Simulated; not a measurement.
# BFH4OSn: vertical spin-state energies

Which spin state of BFH4OSn lies lowest at this geometry? The task is vertical spin-state energies, for BFH4OSn. SMILES: O[BH][SnH2][F].

Program: an electronic-structure code through its Python package. Level of theory: B3LYP+D3(BJ)/def2-SVP. These are calculated values, not measurements.

## 1. The system

Bond lengths: O1–B2 1.411 Å, B2–Sn3 2.208 Å, Sn3–F4 1.916 Å, O1–H5 1.033 Å, B2–H6 1.190 Å, Sn3–H7 1.812 Å, Sn3–H8 1.707 Å. Angles: O1–B2–Sn3 118.2°, O1–B2–H6 120.6°, Sn3–B2–H6 121.2°, B2–O1–H5 105.8°, B2–Sn3–F4 110.6°, B2–Sn3–H7 108.4°, B2–Sn3–H8 110.2°, F4–Sn3–H7 106.7°, F4–Sn3–H8 113.0°, H7–Sn3–H8 107.7°.

The script holds or builds the structure itself.

## 2. The code

spin.py reads:

```python
# -*- coding: utf-8 -*-
"""Gap between spin states of BFH4OSn at one geometry."""

import dft as az

geometry_ang = [
    ("O", (-0.5261, 1.7514, -0.8347)),
    ("B", (-0.0885, 1.0405, 0.3032)),
    ("Sn", (0.4027, -1.0993, 0.0706)),
    ("F", (0.1959, -1.6454, -1.7543)),
    ("H", (-1.5558, 1.674, -0.8366)),
    ("H", (0.0367, 1.5917, 1.3501)),
    ("H", (2.1501, -1.3326, 0.4902)),
    ("H", (-0.5228, -2.0375, 1.1557)),
]
system = az.Crystal.molecule()
for symbol, xyz in geometry_ang:
    system = system.atom(symbol, xyz)

model = (
    system.calculation()
    .basis(gaussian="def2-SVP")
    .functional("b3lyp", dispersion="d3bj")
    .accuracy("high")
)
found = {}
for unpaired in [0, 2]:
    data = model.spin("collinear", total=unpaired).run(threads=1).report
    s = unpaired / 2
    found[unpaired] = data["free_energy_ev"]
    print(f"2S+1 = {unpaired + 1}: E = {found[unpaired]:.5f} eV, <S^2> = {abs(data['mean_field']['state']['spin_squared']):.3f} (pure state {s * (s + 1):.2f})")
lowest = min(found, key=found.get)
for unpaired, e in found.items():
    print(f"multiplicity {unpaired + 1}: {(e - found[lowest]):.3f} eV above the lowest")
```

## 3. The run

Command:

```sh
$ python spin.py
```

Standard output:

```text
2S+1 = 1: E = -11334.79853 eV, <S^2> = 0.000 (pure state 0.00)
2S+1 = 3: E = -11331.94570 eV, <S^2> = 2.005 (pure state 2.00)
multiplicity 1: 0.000 eV above the lowest
multiplicity 3: 2.853 eV above the lowest
```

Run time: 25 s. Hardware: 1 thread of Arm Neoverse V2, shared host; peak memory 0.52 GiB.

Lines on the test bed's own set-up are left out of the output.

A comment line of the script is reworded here; the code is as run.

## 4. The engine's runs

The 2 runs, in the order started:

| run | 2S+1 | energy from run 1 (eV) | <S²> | SCF cycles | CPU time (s) |
| --- | --- | --- | --- | --- | --- |
| 1 | 1 | 0.0000 | 0.00 | 23 | 11 |
| 2 | 3 | 2.8528 | 2.01 | 31 | 13 |

## 5. What came out

| quantity | value |
| --- | --- |
| runs compared | 2 |
| lowest | run 1 (2S+1 = 1) |
| next above it by | 2.853 eV |

**Reading.** In order: multiplicity 1 (+0.00 eV) and multiplicity 3 (+2.85 eV), all at the one geometry. Notes:
- The geometry is a force-field or estimated start, not a minimum of this method, and the basis set is short of its limit. All parts are taken at fixed geometry, without zero-point energy.
- def2 sets replace the cores of elements past krypton by effective core potentials.
- b3lyp holds the VWN-RPA fit, as in Gaussian; the form of ORCA and Turbomole is b3lyp5.
- Spin-orbit coupling, which mixes and shifts the spin states of heavy atoms, is left out.
